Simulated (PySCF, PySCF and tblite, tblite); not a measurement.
# C₂H₈Cl₂OSi₂: telling isomers apart by computed NMR, part 2 of 4

PySCF and tblite. Atoms count from 0. Earlier steps stand in the parts before.

## 5. Shieldings, isomer A, conformer 3: PBE0/pcSseg-1

The job: settings as JSON, then the geometry in Å.

```
{"job": {"xc": "PBE0", "basis": "pcSseg-1", "kind": "nmr", "pop": false}, "charge": 0, "multiplicity": 1}
C     -2.061938     0.880623     0.408124
Si    -1.596796    -0.911176     0.003716
Cl    -2.182989    -1.366157    -1.861655
O      0.014388    -1.087282     0.101012
Si     1.592798    -0.891625    -0.225835
C      2.087138     0.906726     0.109745
Cl     1.910078    -1.343538    -2.155644
H     -1.677978     1.175555     1.380133
H     -1.662062     1.573745    -0.328955
H     -3.139621     1.011092     0.426165
H     -2.090009    -1.905340     0.945864
H      2.230045    -1.877641     0.635194
H      1.841057     1.196487     1.127014
H      1.576865     1.594476    -0.561305
H      3.154611     1.052043    -0.025485
```

Log:

```text
coarse grid: 14720 points
cycle   1  E = -1654.8652997051  dE =  6.894e-01  |g| = 8.494e-01  |ddm| = 3.542e+00
cycle   2  E = -1654.7211144161  dE =  1.442e-01  |g| = 1.228e+00  |ddm| = 1.532e+00
cycle   3  E = -1654.9993357289  dE = -2.782e-01  |g| = 1.635e-01  |ddm| = 1.010e+00
cycle   4  E = -1655.0049239809  dE = -5.588e-03  |g| = 3.124e-02  |ddm| = 1.631e-01
cycle   5  E = -1655.0051434344  dE = -2.195e-04  |g| = 5.985e-03  |ddm| = 3.064e-02
cycle   6  E = -1655.0051516806  dE = -8.246e-06  |g| = 2.295e-03  |ddm| = 8.406e-03
final grid: 123944 points
cycle   7  E = -1655.0524486600  dE = -2.177e-05  |g| = 1.188e-02  |ddm| = 1.952e-02
cycle   8  E = -1655.0524203801  dE =  2.828e-05  |g| = 1.678e-02  |ddm| = 1.933e-02
cycle   9  E = -1655.0524772552  dE = -5.688e-05  |g| = 1.704e-03  |ddm| = 1.186e-02
cycle  10  E = -1655.0524777824  dE = -5.272e-07  |g| = 3.383e-04  |ddm| = 1.428e-03
cycle  11  E = -1655.0524778060  dE = -2.361e-08  |g| = 3.999e-05  |ddm| = 3.014e-04
cycle  12  E = -1655.0524778063  dE = -3.160e-10  |g| = 1.291e-05  |ddm| = 5.659e-05
converged SCF energy = -1655.0524778063

GIAO shielding tensors (ppm)
atom      isotropic    diamagn.    paramagn.     s11        s22        s33       span
  0 C      180.716     256.598     -75.882    171.230    176.610    194.308     23.078
  1 Si     358.153     879.475    -521.322    333.581    356.515    384.363     50.782
  2 Cl     891.511    1149.022    -257.511    761.120    926.704    986.709    225.589
  3 O      230.249     401.713    -171.464    192.662    203.625    294.459    101.797
  4 Si     358.166     879.473    -521.307    333.567    356.542    384.389     50.822
  5 C      180.712     256.606     -75.894    171.231    176.609    194.297     23.066
  6 Cl     891.593    1149.019    -257.426    761.194    926.903    986.681    225.487
  7 H       31.319      33.045      -1.726     26.831     29.276     37.850     11.019
  8 H       31.164      33.759      -2.595     27.789     29.699     36.004      8.215
  9 H       31.412      28.708       2.704     26.855     28.665     38.715     11.860
 10 H       26.239      28.118      -1.878     22.606     23.730     32.381      9.775
 11 H       26.238      28.115      -1.876     22.613     23.723     32.379      9.766
 12 H       31.318      33.052      -1.735     26.833     29.283     37.837     11.003
 13 H       31.163      33.761      -2.598     27.783     29.698     36.008      8.225
 14 H       31.410      28.706       2.704     26.855     28.653     38.721     11.865
```

It took 20 s on 1 thread of Arm Neoverse V2, shared host; peak memory 1.1 GiB.

This run: HOMO -8.50 eV, LUMO 0.93 eV; dipole 3.10 D.

## 6. The ensemble, isomer A: properties at PBE0/pcSseg-1

The job: settings as JSON, then the geometry in Å.

```
{"job": {"study": "conf", "smiles": "C[Si@H](Cl)O[Si@@H](C)Cl", "search": {"seed": 9444, "n_embed": 200, "ff_keep": 30, "window": 2.5, "nmax": 7, "temps": [250, 298.15, 350], "t_ref": 298.15, "order": 0.001}, "level": {"nmr": {"xc": "PBE0", "basis": "pcSseg-1"}}, "kind": "conf"}, "charge": 0, "multiplicity": 1}
C      2.865702    -0.105690    -0.179060
Si     1.184867     0.585208    -0.704154
Cl     0.574174    -0.266081    -2.422586
O      0.118948     0.181326     0.447988
Si    -1.317105    -0.116120     1.146826
C     -2.645459    -0.407714    -0.169281
Cl    -1.761410     1.505374     2.244832
H      2.837021    -1.187829    -0.072381
H      3.631067     0.132553    -0.911556
H      3.178295     0.310011     0.773959
H      1.131288     2.033751    -0.851353
H     -1.041651    -1.252706     2.014904
H     -3.589070    -0.710585     0.274750
H     -2.340219    -1.186052    -0.862734
H     -2.830863     0.492543    -0.752066
```

Log:

```text
conformer  sym    E(xTB)   E(DFT)   G(298.15 K)  weight  dipole/D
    1     C1      0.000    0.000    0.000   0.5064    0.968
    2     C1      0.008    0.027    0.058   0.4591    0.623
    3     Cs      0.478    0.879    1.590   0.0346    3.100

mean shielding (ppm) by class
class atoms           250 K   298.15 K      350 K
  0 C  0,5          180.985    180.983    180.981
  1 Si 1,4           357.71    357.715    357.719
  2 Cl 2,6          894.182    894.159    894.135
  3 O  3            231.315    231.306    231.296
  4 H  7,8,9         31.208     31.209      31.21
  5 H  10,11         26.179      26.18      26.18
```

The search (ETKDG and KDG, MMFF94s, GFN2-xTB) embedded 200 structures, kept 5 distinct ones after the force field and 3 after xTB; 3 were carried on (window 2.5 kcal/mol at the search's own energies). Energies: PBE0/pcSseg-1 with D3(BJ).

The conformers at 298 K:

```
no.  group  mirror pair  ΔE xTB  ΔE DFT    ΔG  weight (%)  μ (D)  Cl2–Si1–O3–Si4 (°)  Si1–O3–Si4–Cl6 (°)     A, B, C (GHz)
  1     C1          yes    0.00    0.00  0.00        50.6   0.97                 -41                -102  1.97, 0.66, 0.55
  2     C1          yes    0.01    0.03  0.06        45.9   0.62                  93                  60  1.97, 0.66, 0.54
  3     Cs           no    0.48    0.88  1.59         3.5   3.10                  57                 -57  1.65, 0.79, 0.61
```

Energies in kcal/mol. ΔG holds xTB vibrations and rotation, symmetry numbers and mirror pairs.

Weights (%) by temperature:

```
no.  250 K  298 K  350 K
  1   51.3   50.6   50.0
  2   46.1   45.9   45.6
  3    2.6    3.5    4.3
```

How the weights hang on the way they are made:

```
                                  scheme    1   2   3  mean μ (D)
                         DFT free energy   51  46   3        0.88
            DFT energy, symmetry counted   48  46   5        0.93
                        DFT energy alone   46  44  10        1.04
            xTB energy, symmetry counted   45  45  10        1.03
                         xTB free energy   48  45   6        0.95
                   lowest conformer only  100   0   0        0.97
                           equal weights   33  33  33        1.56
conformers found from three starts alone   52  48   0        0.80
```

Shifts against references run at the same level ($^{1}$H TMS 31.72, $^{17}$O H2O 336.1, $^{13}$C TMS 186.9, $^{35}$Cl HCl 950, $^{29}$Si TMS 349.2 ppm of shielding), by class of atoms, at 298 K:

```
                atoms                               environment  no. 1  no. 2  no. 3  average
               C0, C5                methyl carbon bonded to Si    6.0    5.9    6.2      5.9
             H10, H11  hydrogen on a silicon bonded to C, Cl, O   5.54   5.54   5.48     5.54
H7, H8, H9 and 3 more  hydrogen on a methyl carbon bonded to Si   0.51   0.51   0.42     0.51
             Si1, Si4             silicon bonded to C, Cl, O, H   -8.5   -8.6   -9.0     -8.6
             Cl2, Cl6                     chlorine bonded to Si     56     56     58       56
                   O3                     oxygen bonded to 2 Si  104.8  104.6  105.8    104.8
```

Effective distances for nuclear Overhauser effects, ⟨r⁻⁶⟩^(−1/6) over all pairs of two classes (Å): H7···H10 3.60.

## 7. GFN2-xTB relaxation, isomer B, conformer 1

The job: settings as JSON, then the geometry in Å.

```
{"job": {"xc": "GFN2-xTB", "basis": "xTB", "kind": "relax"}, "charge": 0, "multiplicity": 1}
C      2.366200     0.037000    -0.481500
Si     1.338500    -0.287800     1.010300
Cl     0.807800    -2.271600     1.050400
O     -0.064400     0.573100     1.106900
Si    -1.415600     0.918200     0.242700
C     -2.307700    -0.541200    -0.452200
Cl    -0.781700     2.116900    -1.309800
H      2.659400     1.097000    -0.528400
H      3.278500    -0.562600    -0.480600
H      1.804600    -0.196400    -1.393500
H      2.133500    -0.057800     2.248000
H     -2.329900     1.742300     1.064200
H     -1.667600    -1.122800    -1.108400
H     -3.181400    -0.237400    -1.023300
H     -2.644500    -1.198800     0.351300
```

Log:

```text
step      E/eV     max force
  0    -685.08809    1.792
  1    -685.17804    0.639
  2    -685.20277    0.360
  3    -685.21581    0.362
  4    -685.22726    0.342
  5    -685.24459    0.358
  6    -685.26194    0.472
  7    -685.27713    0.407
  8    -685.28799    0.199
  9    -685.29554    0.159
 10    -685.29993    0.145
 11    -685.30253    0.121
 12    -685.30428    0.091
 13    -685.30559    0.076
 14    -685.30653    0.079
 15    -685.30706    0.069
 16    -685.30749    0.057
 17    -685.30813    0.072
 18    -685.30892    0.074
 19    -685.30958    0.052
 20    -685.30995    0.046
 21    -685.31019    0.040
 22    -685.31019    0.040
 23    -685.31032    0.035
 24    -685.31069    0.030
 25    -685.31080    0.033
 26    -685.31098    0.025
 27    -685.31106    0.029
 28    -685.31115    0.029
 29    -685.31125    0.025
 30    -685.31137    0.025
 31    -685.31148    0.022
 32    -685.31158    0.025
 33    -685.31168    0.027
 34    -685.31180    0.031
 35    -685.31193    0.029
 36    -685.31206    0.027
 37    -685.31217    0.027
 38    -685.31228    0.031
 39    -685.31239    0.025
 40    -685.31250    0.025
 41    -685.31262    0.026
 42    -685.31279    0.044
 43    -685.31299    0.049
 44    -685.31317    0.032
 45    -685.31329    0.028
 46    -685.31338    0.031
 47    -685.31352    0.046
 48    -685.31372    0.061
 49    -685.31393    0.052
 50    -685.31408    0.026
 51    -685.31419    0.029
 52    -685.31432    0.039
 53    -685.31449    0.040
 54    -685.31466    0.033
 55    -685.31478    0.026
 56    -685.31486    0.023
 57    -685.31493    0.024
 58    -685.31501    0.026
 59    -685.31507    0.019
 60    -685.31513    0.018
 61    -685.31518    0.016
 62    -685.31521    0.013
 63    -685.31525    0.014
 64    -685.31528    0.013
 65    -685.31530    0.012
 66    -685.31532    0.010
 67    -685.31533    0.006
 68    -685.31534    0.005
 69    -685.31534    0.007
 70    -685.31535    0.008
 71    -685.31536    0.010
 72    -685.31538    0.009
 73    -685.31540    0.011
 74    -685.31542    0.012
 75    -685.31545    0.014
 76    -685.31549    0.016
 77    -685.31555    0.016
 78    -685.31562    0.017
 79    -685.31569    0.018
 80    -685.31576    0.018
 81    -685.31583    0.016
 82    -685.31590    0.014
 83    -685.31595    0.013
 84    -685.31599    0.014
 85    -685.31602    0.013
 86    -685.31604    0.019
 87    -685.31606    0.012
 88    -685.31608    0.006
 89    -685.31610    0.009
 90    -685.31612    0.007
 91    -685.31613    0.005
 92    -685.31613    0.005
 93    -685.31613    0.005
 94    -685.31614    0.007
 95    -685.31615    0.007
 96    -685.31615    0.004
```

Relaxing gained 0.228 eV and moved the atoms by 0.18 Å on average (rms).

**GFN2-xTB relaxation, isomer B, conformer 2**

The job: settings as JSON, then the geometry in Å.

```
{"job": {"xc": "GFN2-xTB", "basis": "xTB", "kind": "relax"}, "charge": 0, "multiplicity": 1}
C      2.904300    -0.447500    -0.520100
Si     1.389500     0.284400     0.253900
Cl     1.126500    -0.570600     2.112200
O     -0.000100     0.010600    -0.585800
Si    -1.582200     0.478500    -0.567500
C     -2.610700    -0.270000     0.755800
Cl    -2.316300    -0.089000    -2.402500
H      3.081100    -0.004000    -1.502700
H      3.793600    -0.267800     0.088700
H      2.791500    -1.527900    -0.645100
H      1.555400     1.735500     0.477800
H     -1.651200     1.957800    -0.530900
H     -2.574900    -1.361300     0.733400
H     -3.650400     0.030000     0.668700
H     -2.260400     0.049200     1.750500
```

Log:

```text
step      E/eV     max force
  0    -685.06403    1.946
  1    -685.15668    0.637
  2    -685.18060    0.340
  3    -685.19172    0.269
  4    -685.19800    0.237
  5    -685.20675    0.218
  6    -685.21215    0.252
  7    -685.21652    0.159
  8    -685.21940    0.144
  9    -685.22179    0.136
 10    -685.22362    0.120
 11    -685.22559    0.116
 12    -685.22852    0.141
 13    -685.23271    0.179
 14    -685.23710    0.153
 15    -685.24015    0.127
 16    -685.24195    0.101
 17    -685.24383    0.130
 18    -685.24683    0.171
 19    -685.25022    0.160
 20    -685.25279    0.106
 21    -685.25472    0.121
 22    -685.25692    0.161
 23    -685.25971    0.176
 24    -685.26289    0.160
 25    -685.26548    0.109
 26    -685.26727    0.104
 27    -685.26879    0.101
 28    -685.27037    0.097
 29    -685.27160    0.075
 30    -685.27237    0.066
 31    -685.27290    0.061
 32    -685.27341    0.056
 33    -685.27407    0.063
 34    -685.27495    0.080
 35    -685.27601    0.104
 36    -685.27711    0.098
 37    -685.27805    0.070
 38    -685.27882    0.074
 39    -685.27969    0.079
 40    -685.28097    0.100
 41    -685.28284    0.112
 42    -685.28493    0.128
 43    -685.28652    0.100
 44    -685.28750    0.071
 45    -685.28815    0.070
 46    -685.28863    0.110
 47    -685.28950    0.076
 48    -685.29045    0.073
 49    -685.29166    0.065
 50    -685.29232    0.076
 51    -685.29328    0.089
 52    -685.29431    0.106
 53    -685.29514    0.092
 54    -685.29582    0.076
 55    -685.29634    0.051
 56    -685.29692    0.058
 57    -685.29761    0.071
 58    -685.29864    0.078
 59    -685.29960    0.070
 60    -685.30023    0.050
 61    -685.30060    0.044
 62    -685.30084    0.050
 63    -685.30114    0.046
 64    -685.30152    0.039
 65    -685.30152    0.039
 66    -685.30161    0.028
 67    -685.30175    0.030
 68    -685.30183    0.042
 69    -685.30201    0.045
 70    -685.30213    0.027
 71    -685.30221    0.024
 72    -685.30228    0.024
 73    -685.30238    0.034
 74    -685.30251    0.034
 75    -685.30266    0.026
 76    -685.30281    0.031
 77    -685.30296    0.037
 78    -685.30313    0.033
 79    -685.30334    0.034
 80    -685.30357    0.038
 81    -685.30384    0.046
 82    -685.30416    0.054
 83    -685.30457    0.054
 84    -685.30508    0.060
 85    -685.30563    0.052
 86    -685.30618    0.065
 87    -685.30668    0.069
 88    -685.30706    0.041
 89    -685.30733    0.042
 90    -685.30762    0.047
 91    -685.30802    0.082
 92    -685.30844    0.090
 93    -685.30894    0.056
 94    -685.30930    0.040
 95    -685.30952    0.052
 96    -685.30982    0.062
 97    -685.31021    0.058
 98    -685.31057    0.056
 99    -685.31089    0.054
100    -685.31118    0.049
101    -685.31092    0.091
102    -685.31169    0.053
103    -685.31189    0.042
104    -685.31221    0.028
105    -685.31226    0.025
106    -685.31243    0.019
107    -685.31249    0.021
108    -685.31257    0.021
109    -685.31262    0.020
110    -685.31267    0.019
111    -685.31272    0.017
112    -685.31278    0.023
113    -685.31286    0.026
114    -685.31295    0.028
115    -685.31302    0.018
116    -685.31306    0.018
117    -685.31309    0.018
118    -685.31314    0.022
119    -685.31324    0.034
120    -685.31338    0.042
121    -685.31353    0.035
122    -685.31364    0.021
123    -685.31373    0.032
124    -685.31385    0.043
125    -685.31400    0.042
126    -685.31413    0.026
127    -685.31422    0.028
128    -685.31429    0.023
129    -685.31437    0.023
130    -685.31451    0.021
131    -685.31463    0.017
132    -685.31471    0.018
133    -685.31475    0.016
134    -685.31480    0.017
135    -685.31487    0.017
136    -685.31496    0.019
137    -685.31505    0.016
138    -685.31511    0.012
139    -685.31513    0.010
140    -685.31515    0.008
141    -685.31516    0.008
142    -685.31517    0.010
143    -685.31519    0.011
144    -685.31520    0.008
145    -685.31521    0.007
146    -685.31521    0.005
147    -685.31522    0.006
148    -685.31523    0.005
149    -685.31523    0.003
```

Relaxing gained 0.251 eV and moved the atoms by 0.66 Å on average (rms).

## 8. Shieldings, isomer B, conformer 1: PBE0/pcSseg-1

The job: settings as JSON, then the geometry in Å.

```
{"job": {"xc": "PBE0", "basis": "pcSseg-1", "kind": "nmr", "pop": false}, "charge": 0, "multiplicity": 1}
C      2.439912     0.014004    -0.477645
Si     1.350208    -0.346624     1.027613
Cl     0.905140    -2.307072     1.098367
O     -0.052306     0.465807     0.920669
Si    -1.418859     0.958230     0.193679
C     -2.383404    -0.526239    -0.476274
Cl    -0.890077     2.172502    -1.320331
H      2.608833     1.081324    -0.587217
H      3.409629    -0.467427    -0.392585
H      1.978095    -0.338683    -1.397834
H      1.879257     0.093990     2.309788
H     -2.081721     1.721809     1.240324
H     -1.824457    -1.049322    -1.249805
H     -3.333072    -0.222892    -0.906850
H     -2.591591    -1.241418     0.314175
```

Log:

```text
coarse grid: 14720 points
cycle   1  E = -1654.8669018964  dE =  6.851e-01  |g| = 8.486e-01  |ddm| = 3.537e+00
cycle   2  E = -1654.7212397489  dE =  1.457e-01  |g| = 1.230e+00  |ddm| = 1.537e+00
cycle   3  E = -1655.0003078699  dE = -2.791e-01  |g| = 1.647e-01  |ddm| = 1.017e+00
cycle   4  E = -1655.0059732356  dE = -5.665e-03  |g| = 3.103e-02  |ddm| = 1.650e-01
cycle   5  E = -1655.0061898995  dE = -2.167e-04  |g| = 6.223e-03  |ddm| = 2.994e-02
cycle   6  E = -1655.0061986836  dE = -8.784e-06  |g| = 2.258e-03  |ddm| = 8.488e-03
final grid: 123944 points
cycle   7  E = -1655.0539547538  dE = -2.379e-05  |g| = 1.150e-02  |ddm| = 2.038e-02
cycle   8  E = -1655.0539285331  dE =  2.622e-05  |g| = 1.620e-02  |ddm| = 1.870e-02
cycle   9  E = -1655.0539814324  dE = -5.290e-05  |g| = 1.689e-03  |ddm| = 1.152e-02
cycle  10  E = -1655.0539819512  dE = -5.189e-07  |g| = 3.346e-04  |ddm| = 1.426e-03
cycle  11  E = -1655.0539819743  dE = -2.308e-08  |g| = 3.838e-05  |ddm| = 2.920e-04
cycle  12  E = -1655.0539819746  dE = -2.897e-10  |g| = 1.158e-05  |ddm| = 5.409e-05
converged SCF energy = -1655.0539819746

GIAO shielding tensors (ppm)
atom      isotropic    diamagn.    paramagn.     s11        s22        s33       span
  0 C      180.587     256.016     -75.429    171.503    176.827    193.431     21.928
  1 Si     355.875     880.090    -524.214    331.556    353.203    382.866     51.310
  2 Cl     892.064    1150.398    -258.334    760.129    926.277    989.786    229.658
  3 O      228.232     402.383    -174.152    201.040    201.430    282.225     81.185
  4 Si     355.866     880.106    -524.239    331.549    353.146    382.904     51.355
  5 C      180.591     256.004     -75.413    171.516    176.824    193.433     21.917
  6 Cl     892.039    1150.431    -258.391    760.139    926.258    989.722    229.583
  7 H       31.073      31.457      -0.384     26.286     29.525     37.407     11.121
  8 H       31.398      28.506       2.891     26.785     28.576     38.832     12.047
  9 H       31.067      33.656      -2.589     27.759     29.692     35.750      7.990
 10 H       26.262      28.247      -1.985     22.475     23.826     32.483     10.008
 11 H       26.262      28.259      -1.997     22.475     23.826     32.484     10.009
 12 H       31.066      33.646      -2.581     27.758     29.690     35.750      7.993
 13 H       31.399      28.517       2.882     26.787     28.578     38.833     12.046
 14 H       31.074      31.425      -0.351     26.289     29.525     37.409     11.119
```

It took 20 s on 1 thread of Arm Neoverse V2, shared host; peak memory 1.1 GiB.

In short: HOMO -8.58 eV, LUMO 0.88 eV; dipole 0.26 D.

(Part 2 of 4 ends here.)
